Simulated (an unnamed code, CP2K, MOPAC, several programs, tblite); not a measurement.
# What cheap methods get right for SrZn2Sb2, part 2 of 2

Aim: run SrZn2Sb2 through methods of unlike cost and see what each gets.

Several programs; a static lattice, no spin polarisation. The steps go on from the part before.

## Step 5: PBE/DZVP (small basis, CP2K 2026.2)

A small atomic basis brings errors of its own in gap and pressure, and the grid adds noise to the pressure.

The input, run.inp:

```
&GLOBAL
 PROJECT run
 RUN_TYPE ENERGY_FORCE
 PRINT_LEVEL LOW
&END GLOBAL
&FORCE_EVAL
 METHOD QS
 STRESS_TENSOR ANALYTICAL
 &DFT
  BASIS_SET_FILE_NAME BASIS_MOLOPT
  POTENTIAL_FILE_NAME GTH_POTENTIALS
  &QS
   EXTRAPOLATION USE_GUESS
  &END QS
  &MGRID
   CUTOFF 500
   REL_CUTOFF 50
  &END MGRID
  &XC
   &XC_FUNCTIONAL PBE
   &END XC_FUNCTIONAL
  &END XC
  &KPOINTS
   SCHEME MONKHORST-PACK 5 5 3
   SYMMETRY F
   FULL_GRID F
  &END KPOINTS
  &SCF
   ADDED_MOS 11
   EPS_SCF 1e-6
   MAX_SCF 80
   &DIAGONALIZATION
   &END DIAGONALIZATION
   &MIXING
    METHOD BROYDEN_MIXING
    ALPHA 0.3
   &END MIXING
   &SMEAR
    METHOD FERMI_DIRAC
    ELECTRONIC_TEMPERATURE [K] 232
   &END SMEAR
   &PRINT
    &ITERATION_INFO
    &END ITERATION_INFO
   &END PRINT
  &END SCF
  &PRINT
   &BAND_STRUCTURE
    FILE_NAME bands.bs
    ADDED_MOS 6
    &KPOINT_SET
     UNITS B_VECTOR
     SPECIAL_POINT 0.00000000 0.00000000 0.00000000
     NPOINTS 0
    &END KPOINT_SET
    &KPOINT_SET
     UNITS B_VECTOR
     SPECIAL_POINT 0.50000000 0.00000000 0.00000000
     NPOINTS 0
    &END KPOINT_SET
    &KPOINT_SET
     UNITS B_VECTOR
     SPECIAL_POINT 0.33333333 0.33333333 0.00000000
     NPOINTS 0
    &END KPOINT_SET
    &KPOINT_SET
     UNITS B_VECTOR
     SPECIAL_POINT 0.00000000 0.00000000 0.50000000
     NPOINTS 0
    &END KPOINT_SET
    &KPOINT_SET
     UNITS B_VECTOR
     SPECIAL_POINT 0.50000000 0.00000000 0.50000000
     NPOINTS 0
    &END KPOINT_SET
    &KPOINT_SET
     UNITS B_VECTOR
     SPECIAL_POINT 0.33333333 0.33333333 0.50000000
     NPOINTS 0
    &END KPOINT_SET
    &KPOINT_SET
     UNITS B_VECTOR
     SPECIAL_POINT 0.00000000 0.00000000 0.30000000
     NPOINTS 0
    &END KPOINT_SET
    &KPOINT_SET
     UNITS B_VECTOR
     SPECIAL_POINT 0.25000000 0.00000000 0.00000000
     NPOINTS 0
    &END KPOINT_SET
    &KPOINT_SET
     UNITS B_VECTOR
     SPECIAL_POINT 0.00000000 0.25000000 0.00000000
     NPOINTS 0
    &END KPOINT_SET
    &KPOINT_SET
     UNITS B_VECTOR
     SPECIAL_POINT 0.00000000 0.00000000 0.25000000
     NPOINTS 0
    &END KPOINT_SET
    &KPOINT_SET
     UNITS B_VECTOR
     SPECIAL_POINT 0.25000000 0.25000000 0.00000000
     NPOINTS 0
    &END KPOINT_SET
    &KPOINT_SET
     UNITS B_VECTOR
     SPECIAL_POINT 0.25000000 0.00000000 0.25000000
     NPOINTS 0
    &END KPOINT_SET
    &KPOINT_SET
     UNITS B_VECTOR
     SPECIAL_POINT 0.00000000 0.25000000 0.25000000
     NPOINTS 0
    &END KPOINT_SET
    &KPOINT_SET
     UNITS B_VECTOR
     SPECIAL_POINT 0.25000000 0.25000000 0.25000000
     NPOINTS 0
    &END KPOINT_SET
   &END BAND_STRUCTURE
  &END PRINT
 &END DFT
 &SUBSYS
  &CELL
   A 4.51810424 0.00000000 0.00000000
   B -2.25905212 3.91279305 0.00000000
   C -0.00000000 0.00000000 7.70632009
  &END CELL
  &COORD
   SCALED
   Sr -0.00000000 -0.00000000 0.00000000
   Zn 0.33333333 0.66666667 0.63359975
   Zn 0.66666667 0.33333333 0.36640025
   Sb 0.33333333 0.66666667 0.27202574
   Sb 0.66666667 0.33333333 0.72797426
  &END COORD
  &KIND Sr
   BASIS_SET DZVP-MOLOPT-SR-GTH
   POTENTIAL GTH-PBE
  &END KIND
  &KIND Zn
   BASIS_SET DZVP-MOLOPT-SR-GTH
   POTENTIAL GTH-PBE
  &END KIND
  &KIND Sb
   BASIS_SET DZVP-MOLOPT-SR-GTH
   POTENTIAL GTH-PBE
  &END KIND
 &END SUBSYS
 &PRINT
  &STRESS_TENSOR
  &END STRESS_TENSOR
  &FORCES
  &END FORCES
 &END PRINT
&END FORCE_EVAL
```

The run is started by

```bash
$ cp2k.psmp -i run.inp
```

Output (excerpt; [...] marks lines left out):

```text
[...]
 CP2K| version string:                                       CP2K version 2026.2
[...]
                             - Atoms:                                          5
[...]
                             - Spherical basis functions:                     90
[...]
 Number of electrons:                                                         44
[...]
     1 NoMix/Diag. 0.30E+00     1.80969832      -163.3223959336 -1.63E+02
[...]
    14 Broy./Diag. 0.30E+00     0.00000028      -162.9294531374  2.86E-06
  *** SCF run converged in    14 steps ***
[...]
  Overlap energy of the core charge distribution:               0.00000000407106
  Self energy of the core charge distribution:               -241.97667486798358
  Core Hamiltonian energy:                                     68.81787795885901
  Hartree energy:                                              35.46477951946622
  Exchange-correlation energy:                                -25.23543533622744
  Electronic entropic energy:                                  -0.00000041554047
  Fermi energy:                                                 0.18856219452826
  Total energy:                                              -162.92945313736445
  Total energy (extrapolated to T->0):                       -162.92945292959422
[...]
 ENERGY| Total FORCE_EVAL ( QS ) energy [hartree]           -162.929452716963198
 FORCES| Atomic forces [hartree/bohr]
 FORCES|   Atom     x               y               z               |f|
 FORCES|      1 -8.01565585E-15 -3.29414724E-08 -1.45284648E-09   3.29734949E-08
 FORCES|      2  1.44153725E-05 -8.30269057E-06  1.34555018E-03   1.34565301E-03
 FORCES|      3 -1.44153717E-05  8.32052901E-06 -1.34561868E-03   1.34572162E-03
 FORCES|      4 -1.46092971E-06  9.58957381E-07 -2.93995904E-03   2.93995956E-03
 FORCES|      5  1.46092925E-06 -9.43852977E-07  2.94002923E-03   2.94002974E-03
 FORCES| Sum     3.33547048E-13  1.36646664E-12  2.28768960E-10
 FORCES| Total atomic force                                       2.28773284E-10
[...]
```

No gap; pressure 2.0 GPa.

Further single points at scaled volumes (the reference cell, shape and fractional coordinates held; logs not shown):

```
volume (Å³/atom)  energy (meV/atom, from the lowest)
           23.98                               126.9
           25.61                                44.3
           27.25                                 5.9
           28.88                                 0.0
           30.52                                17.7
```

A third-order Birch-Murnaghan fit gives V₀ = 28.41 Å³ an atom and B₀ = 44 GPa, with shape and fractional coordinates held.

## Step 6: PBE/SZV (small basis, CP2K 2026.2)

The input, run.inp:

```
&GLOBAL
 PROJECT run
 RUN_TYPE ENERGY_FORCE
 PRINT_LEVEL LOW
&END GLOBAL
&FORCE_EVAL
 METHOD QS
 STRESS_TENSOR ANALYTICAL
 &DFT
  BASIS_SET_FILE_NAME BASIS_MOLOPT
  POTENTIAL_FILE_NAME GTH_POTENTIALS
  &QS
   EXTRAPOLATION USE_GUESS
  &END QS
  &MGRID
   CUTOFF 500
   REL_CUTOFF 50
  &END MGRID
  &XC
   &XC_FUNCTIONAL PBE
   &END XC_FUNCTIONAL
  &END XC
  &KPOINTS
   SCHEME MONKHORST-PACK 5 5 3
   SYMMETRY F
   FULL_GRID F
  &END KPOINTS
  &SCF
   ADDED_MOS 11
   EPS_SCF 1e-6
   MAX_SCF 80
   &DIAGONALIZATION
   &END DIAGONALIZATION
   &MIXING
    METHOD BROYDEN_MIXING
    ALPHA 0.3
   &END MIXING
   &SMEAR
    METHOD FERMI_DIRAC
    ELECTRONIC_TEMPERATURE [K] 232
   &END SMEAR
   &PRINT
    &ITERATION_INFO
    &END ITERATION_INFO
   &END PRINT
  &END SCF
  &PRINT
   &BAND_STRUCTURE
    FILE_NAME bands.bs
    ADDED_MOS 6
    &KPOINT_SET
     UNITS B_VECTOR
     SPECIAL_POINT 0.00000000 0.00000000 0.00000000
     NPOINTS 0
    &END KPOINT_SET
    &KPOINT_SET
     UNITS B_VECTOR
     SPECIAL_POINT 0.50000000 0.00000000 0.00000000
     NPOINTS 0
    &END KPOINT_SET
    &KPOINT_SET
     UNITS B_VECTOR
     SPECIAL_POINT 0.33333333 0.33333333 0.00000000
     NPOINTS 0
    &END KPOINT_SET
    &KPOINT_SET
     UNITS B_VECTOR
     SPECIAL_POINT 0.00000000 0.00000000 0.50000000
     NPOINTS 0
    &END KPOINT_SET
    &KPOINT_SET
     UNITS B_VECTOR
     SPECIAL_POINT 0.50000000 0.00000000 0.50000000
     NPOINTS 0
    &END KPOINT_SET
    &KPOINT_SET
     UNITS B_VECTOR
     SPECIAL_POINT 0.33333333 0.33333333 0.50000000
     NPOINTS 0
    &END KPOINT_SET
    &KPOINT_SET
     UNITS B_VECTOR
     SPECIAL_POINT 0.00000000 0.00000000 0.30000000
     NPOINTS 0
    &END KPOINT_SET
    &KPOINT_SET
     UNITS B_VECTOR
     SPECIAL_POINT 0.25000000 0.00000000 0.00000000
     NPOINTS 0
    &END KPOINT_SET
    &KPOINT_SET
     UNITS B_VECTOR
     SPECIAL_POINT 0.00000000 0.25000000 0.00000000
     NPOINTS 0
    &END KPOINT_SET
    &KPOINT_SET
     UNITS B_VECTOR
     SPECIAL_POINT 0.00000000 0.00000000 0.25000000
     NPOINTS 0
    &END KPOINT_SET
    &KPOINT_SET
     UNITS B_VECTOR
     SPECIAL_POINT 0.25000000 0.25000000 0.00000000
     NPOINTS 0
    &END KPOINT_SET
    &KPOINT_SET
     UNITS B_VECTOR
     SPECIAL_POINT 0.25000000 0.00000000 0.25000000
     NPOINTS 0
    &END KPOINT_SET
    &KPOINT_SET
     UNITS B_VECTOR
     SPECIAL_POINT 0.00000000 0.25000000 0.25000000
     NPOINTS 0
    &END KPOINT_SET
    &KPOINT_SET
     UNITS B_VECTOR
     SPECIAL_POINT 0.25000000 0.25000000 0.25000000
     NPOINTS 0
    &END KPOINT_SET
   &END BAND_STRUCTURE
  &END PRINT
 &END DFT
 &SUBSYS
  &CELL
   A 4.51810424 0.00000000 0.00000000
   B -2.25905212 3.91279305 0.00000000
   C -0.00000000 0.00000000 7.70632009
  &END CELL
  &COORD
   SCALED
   Sr -0.00000000 -0.00000000 0.00000000
   Zn 0.33333333 0.66666667 0.63359975
   Zn 0.66666667 0.33333333 0.36640025
   Sb 0.33333333 0.66666667 0.27202574
   Sb 0.66666667 0.33333333 0.72797426
  &END COORD
  &KIND Sr
   BASIS_SET SZV-MOLOPT-SR-GTH
   POTENTIAL GTH-PBE
  &END KIND
  &KIND Zn
   BASIS_SET SZV-MOLOPT-SR-GTH
   POTENTIAL GTH-PBE
  &END KIND
  &KIND Sb
   BASIS_SET SZV-MOLOPT-SR-GTH
   POTENTIAL GTH-PBE
  &END KIND
 &END SUBSYS
 &PRINT
  &STRESS_TENSOR
  &END STRESS_TENSOR
  &FORCES
  &END FORCES
 &END PRINT
&END FORCE_EVAL
```

The run is started by

```bash
$ cp2k.psmp -i run.inp
```

Output (excerpt; [...] marks lines left out):

```text
[...]
 CP2K| version string:                                       CP2K version 2026.2
[...]
                             - Atoms:                                          5
[...]
                             - Spherical basis functions:                     31
[...]
 Number of electrons:                                                         44
[...]
     1 NoMix/Diag. 0.30E+00     1.54236936      -162.9555624288 -1.63E+02
[...]
    16 Broy./Diag. 0.30E+00     0.00000014      -162.7226516198  1.14E-06
  *** SCF run converged in    16 steps ***
[...]
  Overlap energy of the core charge distribution:               0.00000000407106
  Self energy of the core charge distribution:               -241.97667486798358
  Core Hamiltonian energy:                                     69.73113833206790
  Hartree energy:                                              34.96258327777898
  Exchange-correlation energy:                                -25.43969835150072
  Electronic entropic energy:                                  -0.00000001421976
  Fermi energy:                                                 0.25131296255229
  Total energy:                                              -162.72265161978615
  Total energy (extrapolated to T->0):                       -162.72265161267626
[...]
 ENERGY| Total FORCE_EVAL ( QS ) energy [hartree]           -162.722650721766712
 FORCES| Atomic forces [hartree/bohr]
 FORCES|   Atom     x               y               z               |f|
 FORCES|      1  1.20952497E-13 -5.55652934E-10  4.91288477E-08   4.91319899E-08
 FORCES|      2  1.43635266E-05 -8.22282146E-06  3.08908132E-03   3.08912566E-03
 FORCES|      3 -1.43635261E-05  8.39628677E-06 -3.08908713E-03   3.08913194E-03
 FORCES|      4 -1.71335581E-06  1.03445797E-06 -1.97951990E-03   1.97952091E-03
 FORCES|      5  1.71335486E-06 -1.20736168E-06  1.97947658E-03   1.97947769E-03
 FORCES| Sum    -3.40651560E-13  5.94557629E-12 -4.86789298E-12
 FORCES| Total atomic force                                       7.69170351E-12
[...]
```

Gap 0.43 eV; pressure 4.4 GPa.

Further single points at scaled volumes (the reference cell, shape and fractional coordinates held; logs not shown):

```
volume (Å³/atom)  energy (meV/atom, from the lowest)
           23.98                               216.2
           25.61                                93.7
           27.25                                26.5
           28.88                                 0.0
           30.52                                 2.7
```

A third-order Birch-Murnaghan fit gives V₀ = 29.50 Å³ an atom and B₀ = 46 GPa, with shape and fractional coordinates held.

## Step 7: PBE (plane waves, the unnamed code)

The input, input.yaml:

```yaml
crystal:
  lattice:
    - [4.5181042392, 0.0, 0.0]
    - [-2.2590521196, 3.9127930481, 0.0]
    - [0.0, 0.0, 7.7063200864]
  atoms:
    - { symbol: Sr, position: [0.0, 0.0, 0.0] }
    - { symbol: Zn, position: [0.3333333333, 0.6666666667, 0.6335997511] }
    - { symbol: Zn, position: [0.6666666667, 0.3333333333, 0.3664002489] }
    - { symbol: Sb, position: [0.3333333333, 0.6666666667, 0.2720257438] }
    - { symbol: Sb, position: [0.6666666667, 0.3333333333, 0.7279742562] }
kpoints:
  mp_grid: { grid: [6, 6, 4] }
  band_path:
    path:
      - [0.0, 0.0, 0.0]
      - [0.5, 0.0, 0.0]
      - [0.3333333333, 0.3333333333, 0.0]
      - [0.0, 0.0, 0.5]
      - [0.5, 0.0, 0.5]
      - [0.3333333333, 0.3333333333, 0.5]
      - [0.0, 0.0, 0.3]
    npoints: 1
hamiltonian:
  xc: pbe
scf:
  occupations: { method: fermi_dirac, width: 0.02 }
  n_extra_bands: 5
output:
  forces: true
  stress: true
  eigenvalues: true
```

The run is started by

```bash
$ dft run input.yaml --threads 2 --pin off --max-ram 3686MiB --backend cpu --events-out ev --progress --plain --runs-dir out
```

Output (excerpt; [...] marks lines left out):

```text
Warning: RAYON_NUM_THREADS=2 ignored (pool sized by the plan → 2); use --threads N
scf.n_extra_bands = 5 over 32 filled bands (N_el = 64.0): the run solves 37 bands
[...]
Pseudopotentials: kind: paw
Pseudopotential: Sr, paw, valence charge 10, recommended cutoff 420 eV (normal), Sr.paw
Pseudopotential: Zn, paw, valence charge 12, recommended cutoff 420 eV (normal), Zn.paw
Pseudopotential: Sb, paw, valence charge 15, recommended cutoff 420 eV (normal), Sb.paw
Functional definition: PBE
[...]
Crystal: 5 atoms, lattice volume = 136.235 Å³
Basis set: ecut = 420 eV, 2635 PW (Γ), exchange–correlation on 64×64×108 points (8 copies of the dense FFT grid, shifted against one another)
Bands: 37, of which v1, the nominal top of the filled ones, is band 32 counted from 1 (31 counted from 0)
Symmetry: 12 space group operations
Space group: P-3m1 (ITA 164), of the structure as read, at distance tolerance 5.1e-5 Å
[...]
SCF iter   7: F=-23153.667360 eV  HF=-23153.667360 eV  |F-HF|=6.15e-8  |Δ(HF+E_count)|=   1.71e-7  Δρ=5.97e-6  dr2=5.25e-8  ethr=1.56e-10  ⟨swp⟩=8.3  Hψ=4636  notcnv=0
[...]
NSCF: frozen V_eff on 7 k-points
SCF converged after 7 iterations
Free energy (F): -23153.667360 eV
[...]
E sigma→0 (E₀):  -23153.667012 eV
Entropy (-TS):   -0.000696 eV (-0.139 meV/atom)
Fermi energy:    8.502667 eV
[...]
--- Forces (eV/Å), atoms counted from 1 ---
  atom   1  Sr    -0.00000000    -0.00000000     0.00000000
  atom   2  Zn    -0.00000000     0.00000000     0.02769605
  atom   3  Zn    -0.00000000    -0.00000000    -0.02769605
  atom   4  Sb     0.00000000     0.00000000    -0.12158645
  atom   5  Sb     0.00000000    -0.00000000     0.12158645
[...]
--- Stress (GPa, compression-positive) ---
        1.373952       0.000000       0.000000
        0.000000       1.373952       0.000000
        0.000000      -0.000000       0.895317
  P = ⅓ Tr σ = 1.2144 GPa (12.144 kbar)
--- Band table (eV; the first three rows and the last of 24) ---
[...]
```

Wall time 5.6 s (2 threads of Arm Neoverse V2, shared host); peak memory 0.45 GiB.

No gap; pressure 1.2 GPa.

An earlier relaxation at this level, not shown, gives 27.91 Å³ an atom.

Further single points at scaled volumes (its own cell, shape and fractional coordinates held; logs not shown):

```
volume (Å³/atom)  energy (meV/atom, from the lowest)
           26.23                                15.5
           27.07                                 3.7
           27.91                                 0.0
           28.74                                 3.3
           29.58                                12.4
```

A third-order Birch-Murnaghan fit gives V₀ = 27.91 Å³ an atom and B₀ = 44 GPa, with shape and fractional coordinates held.

## Step 8: r2SCAN (plane waves, the unnamed code)

input.yaml: that of step 7 with these lines changed.

```diff
@@ -24,3 +24,3 @@
 hamiltonian:
-  xc: pbe
+  xc: r2scan
 scf:
```

The run is started by

```bash
$ dft run input.yaml --threads 2 --pin off --max-ram 3686MiB --backend cpu --events-out ev --progress --plain --runs-dir out
```

Output (excerpt; [...] marks lines left out):

```text
Warning: RAYON_NUM_THREADS=2 ignored (pool sized by the plan → 2); use --threads N
scf.n_extra_bands = 5 over 32 filled bands (N_el = 64.0): the run solves 37 bands
[...]
Pseudopotentials: kind: paw
Pseudopotential: Sr, paw, valence charge 10, recommended cutoff 500 eV (meta_gga), Sr.paw
Pseudopotential: Zn, paw, valence charge 12, recommended cutoff 500 eV (meta_gga), Zn.paw
Pseudopotential: Sb, paw, valence charge 15, recommended cutoff 500 eV (meta_gga), Sb.paw
Functional definition: r2SCAN
[...]
Crystal: 5 atoms, lattice volume = 136.235 Å³
Basis set: ecut = 500 eV, 3467 PW (Γ), exchange–correlation on 144×144×240 points (64 copies of the dense FFT grid, shifted against one another)
Bands: 37, of which v1, the nominal top of the filled ones, is band 32 counted from 1 (31 counted from 0)
Symmetry: 12 space group operations
[...]
SCF iter   8: F=-23207.726372 eV  HF=-23207.726372 eV  |F-HF|=3.30e-9  |Δ(HF+E_count)|=   6.43e-8  Δρ=3.59e-6  dr2=1.03e-8  dr2_τ=4.27e-10  ethr=1.56e-10  ⟨swp⟩=11.5  Hψ=4725  notcnv=0
[...]
NSCF: frozen V_eff on 7 k-points
SCF converged after 8 iterations
Free energy (F): -23207.726372 eV
[...]
E sigma→0 (E₀):  -23207.725928 eV
Entropy (-TS):   -0.000887 eV (-0.177 meV/atom)
Fermi energy:    8.587324 eV
[...]
--- Forces (eV/Å), atoms counted from 1 ---
  atom   1  Sr    -0.00000000     0.00000000     0.00000000
  atom   2  Zn     0.00000000    -0.00000000     0.00092864
  atom   3  Zn     0.00000000     0.00000000    -0.00092864
  atom   4  Sb     0.00000000     0.00000000    -0.00082222
  atom   5  Sb     0.00000000     0.00000000     0.00082222
[...]
--- Stress (GPa, compression-positive) ---
       -0.010670       0.000000       0.000000
        0.000000      -0.010670       0.000000
        0.000000      -0.000000       0.011741
  P = ⅓ Tr σ = -0.0032 GPa (-0.032 kbar)
--- Band table (eV; the first three rows and the last of 24) ---
[...]
```

Wall time 11 s (2 threads of Arm Neoverse V2, shared host); peak memory 0.8 GiB.

No gap; pressure 0.0 GPa.

An earlier relaxation at this level, not shown, gives 27.25 Å³ an atom.

Further single points at scaled volumes (its own cell, shape and fractional coordinates held; logs not shown):

```
volume (Å³/atom)  energy (meV/atom, from the lowest)
           25.61                                16.9
           26.43                                 4.0
           27.25                                 0.0
           28.06                                 3.6
           28.88                                13.7
```

A third-order Birch-Murnaghan fit gives V₀ = 27.25 Å³ an atom and B₀ = 50 GPa, with shape and fractional coordinates held.

## Step 9: The ladder

Run the same way but not shown above: GFN2-xTB (tblite), coarse PBE.

Gap and time are those of the single point on the reference cell; the volume comes from each method's relaxation, or else from its energy curve; the modulus is at fixed shape. Times are rough (shared host).

```
           method                 kind  gap (eV)  volume (Å³/atom)  B₀ (GPa)  atoms computed  CPU time
              PM6       semi-empirical         –                 –         –              90         –
              PM7       semi-empirical         –                 –         –              90         –
GFN1-xTB (tblite)        tight binding         –                 –         –              90         –
GFN2-xTB (tblite)        tight binding      5.11                 –         –              90         –
         PBE/DZVP          small basis      0.00             28.41        44               5         –
          PBE/SZV          small basis      0.43             29.50        46               5         –
       coarse PBE  low cutoff and mesh      0.00                 –         –               5     2.4 s
              PBE          plane waves      0.00             27.91        44               5      11 s
           r2SCAN          plane waves      0.00             27.25        50               5      22 s
```

## Step 10: What came out

What follows sums up all 2 parts.

```
                                               quantity                                                                   value
                                                 r2SCAN                                        no gap, 27.25 Å³/atom, B₀ 50 GPa
         gap: nearest and farthest of the other methods  PBE/DZVP, coarse PBE (about 0.00 eV off); GFN2-xTB (tblite) (+5.11 eV)
      volume: nearest and farthest of the other methods                                     PBE/DZVP (+4.3 %), PBE/SZV (+8.3 %)
bulk modulus: nearest and farthest of the other methods                                        PBE/SZV (-7 %), PBE/DZVP (-11 %)
```

For the gap (full PBE left aside), PBE/DZVP, coarse PBE tie for nearest to r2SCAN; GFN2-xTB (tblite) is farthest. For the volume, of the 2 methods compared (full PBE left aside), PBE/DZVP comes nearest to r2SCAN and PBE/SZV is farthest. Among the 2 methods compared for the bulk modulus (full PBE left aside), PBE/SZV is nearest to r2SCAN and PBE/DZVP farthest. A minimal basis or a coarse cutoff and mesh shifts results by its own error, so closeness to r2SCAN can be chance. Cluster runs see only the k-points that fold onto the zone centre, so their gaps can miss the band edges. GFN1-xTB (tblite), PM7, PM6 ended in an unphysical state and are left out of the comparison. No volume is given for GFN2-xTB (tblite), coarse PBE, which can hide a larger miss. Overlaps count as a gap of zero in the misses; they are PBE/DZVP -0.31, coarse PBE -0.32, PBE -0.35, r2SCAN -0.03 eV. GFN2-xTB (tblite), PBE/SZV disagree with r2SCAN even on whether there is a gap. Semilocal functionals can close a small real gap, so r2SCAN's «no gap» may be its own error. r2SCAN is a yardstick, not the truth. Spin-orbit coupling is left out throughout.
